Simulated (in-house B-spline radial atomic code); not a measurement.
# Th⁹⁺: symmetry-violating constants of one valence electron

How strongly does Th⁹⁺ (core [Xe] 4f14 5d10 6s2) respond to a weak charge, an electron EDM and a larger nucleus? Each constant is a sum over states, at Dirac-Hartree-Fock, with RPA, and on Brueckner orbitals.

Program: an in-house B-spline radial atomic code, version 1. Level of theory: Dirac-Hartree-Fock, RPA and Brueckner orbitals, sums over states, B-spline basis. These are calculated values, not measurements, unless marked.

## 1. The atom as given

* element: thorium (Z = 90)
* charge: +9
* closed core: [Xe] 4f14 5d10 6s2
* nucleus: mass number 232, rms radius 5.785 fm

## 2. The run and its levels

Settings:

```ini
basis_form = 2
Z = 90
core_configuration = [Xe] 4f14 5d10 6s2
rms_radius = 5.7848
mass_number = 232
speed_of_light = 137.035999084
box_radius = 7.0
lmax = 6
intervals = 60
virtual_cutoff = 16200.0
```

On the command line:

```console
python run_mb.py task.json out
```

The settings stand in task.json.

From the run's result record (rounded, not every field):

```text
status: converged
levels_used [hartree]:
  7s1/2: [-3.007305, -3.038593]
  8s1/2: [-1.909427, -1.923275]
  9s1/2: [-1.138726, -1.151484]
  6p1/2: [-4.878304, -4.939005]
  7p1/2: [-2.702569, -2.727636]
  8p1/2: [-1.741844, -1.754591]
  6p3/2: [-4.476354, -4.533683]
  7p3/2: [-2.550857, -2.572466]
  8p3/2: [-1.651307, -1.663097]
  6d3/2: [-3.429858, -3.488061]
  7d3/2: [-2.100176, -2.119498]
  8d3/2: [-1.350398, -1.363664]
  6d5/2: [-3.370542, -3.424697]
  7d5/2: [-2.072886, -2.091561]
  8d5/2: [-1.328306, -1.341547]
lowest_core_excitation [hartree]: 0.63517
```

Wall time 74 s (1 thread of Arm Neoverse N1, shared host); peak memory 0.29 GiB.

States that the finite box pushes up (8d3/2, 8d5/2, 8p1/2, 8p3/2, 9s1/2) are left out of the tables; the next lower states can be squeezed a little too.

Valence levels (eV):

```csv
state,DHF,Brueckner,shift
7s1/2,-81.8329,-82.6843,-0.851
8s1/2,-51.9582,-52.3350,-0.377
6p1/2,-132.745,-134.397,-1.65
7p1/2,-73.5407,-74.2228,-0.682
6p3/2,-121.808,-123.368,-1.56
7p3/2,-69.4124,-70.0004,-0.588
6d3/2,-93.3312,-94.9150,-1.58
7d3/2,-57.1487,-57.6745,-0.526
6d5/2,-91.7171,-93.1907,-1.47
```

## 3. Weak-charge mixing

The record's fields for this part:

```text
pnc:
  - ["8s1/2", "7s1/2", 0.04871, 0.046054, 0.046302]
  - ["6d3/2", "7s1/2", 0.30084, 0.27804, 0.27477]
  - ["7p1/2", "6p1/2", 0.029541, 0.053134, 0.051499]
  - ["6p3/2", "6p1/2", 0.22205, 0.34293, 0.33069]
  - ["9s1/2", "7s1/2", 0.027142, 0.023244, 0.023408]
```

Size of E1 per unit weak charge (10⁻¹¹ e bohr):

| pair of states | DHF | RPA | Brueckner + RPA |
| --- | --- | --- | --- |
| 8s1/2 – 7s1/2 | 0.04871 | 0.04605 | 0.04630 |
| 6d3/2 – 7s1/2 | 0.3008 | 0.2780 | 0.2748 |
| 7p1/2 – 6p1/2 | 0.02954 | 0.05313 | 0.05150 |
| 6p3/2 – 6p1/2 | 0.2220 | 0.3429 | 0.3307 |

## 4. T-violating constants

From the result record:

```text
edm:
  - ["7s1/2", 895.32, 1069.1, 1059.0, -5.7454, -6.874, -6.8084]
  - ["8s1/2", 1383.9, 1703.7, 1703.5, -8.8806, -10.95, -10.948]
  - ["6p1/2", -434.42, -1361.7, -1307.1, 2.7876, 8.7661, 8.4145]
  - ["7p1/2", -1000.7, -1227.9, -1218.4, 6.4215, 7.8939, 7.8324]
```

Enhancement factor of the electron EDM:

```
state     DHF    RPA  Brueckner + RPA
7s1/2   895.3   1069             1059
8s1/2    1384   1704             1704
6p1/2  -434.4  -1362            -1307
7p1/2   -1001  -1228            -1218
```

## 5. Field shifts

From the result record:

```text
field_shift [state, GHz/fm^2 (three levels)]:
  - ["7s1/2", 178.59, 179.58, 184.48]
  - ["8s1/2", 96.24, 95.359, 96.82]
  - ["6p1/2", 53.273, -5.5075, -4.65]
  - ["7p1/2", 19.668, 4.8876, 5.0839]
  - ["6p3/2", 0.0011596, -60.154, -60.787]
  - ["7p3/2", 0.00045121, -13.781, -14.136]
  - ["6d3/2", 8.3626e-06, -39.963, -41.792]
  - ["7d3/2", 3.8929e-06, -14.03, -14.285]
  - ["6d5/2", 8.2755e-10, -38.841, -40.577]
  - ["7d5/2", 4.3104e-10, -14.031, -14.283]
```

Field-shift constants (GHz/fm²):

```csv
state,DHF,RPA,Brueckner + RPA
7s1/2,178.6,179.6,184.5
8s1/2,96.24,95.36,96.82
6p1/2,53.27,-5.508,-4.650
7p1/2,19.67,4.888,5.084
6p3/2,0.001160,-60.15,-60.79
7p3/2,0.0004512,-13.78,-14.14
6d3/2,8.363e-06,-39.96,-41.79
7d3/2,3.893e-06,-14.03,-14.29
```

## 6. Summary of results

| quantity | value |
| --- | --- |
| E1 (8s1/2 – 7s1/2) per unit weak charge | 0.04630 × 10⁻¹¹ e bohr |
| EDM enhancement, 7s1/2 | 1059 |
| atomic EDM per C_SP and nucleon, 7s1/2 | -6.808 × 10⁻²⁰ e cm |
| field shift, 7s1/2 | 184.5 GHz/fm² |

What this shows: The 8s1/2 – 7s1/2 amplitude changes by -5.5 % from DHF to RPA and by +0.54 % more on Brueckner orbitals. The EDM enhancement of 7s1/2 is 1059, so in that state the EDM exceeds the electron's own. It is not the lowest valence state computed (6p1/2). These effects come from s and p1/2 electrons at the nucleus and grow steeply with Z. 6p3/2 has no density at the nucleus, so its DHF field shift is near zero; the RPA value, -60.2 GHz/fm², comes from the core's response and has the opposite sign to that of the s states. Breit, QED, the neutron skin and higher orders are left out.
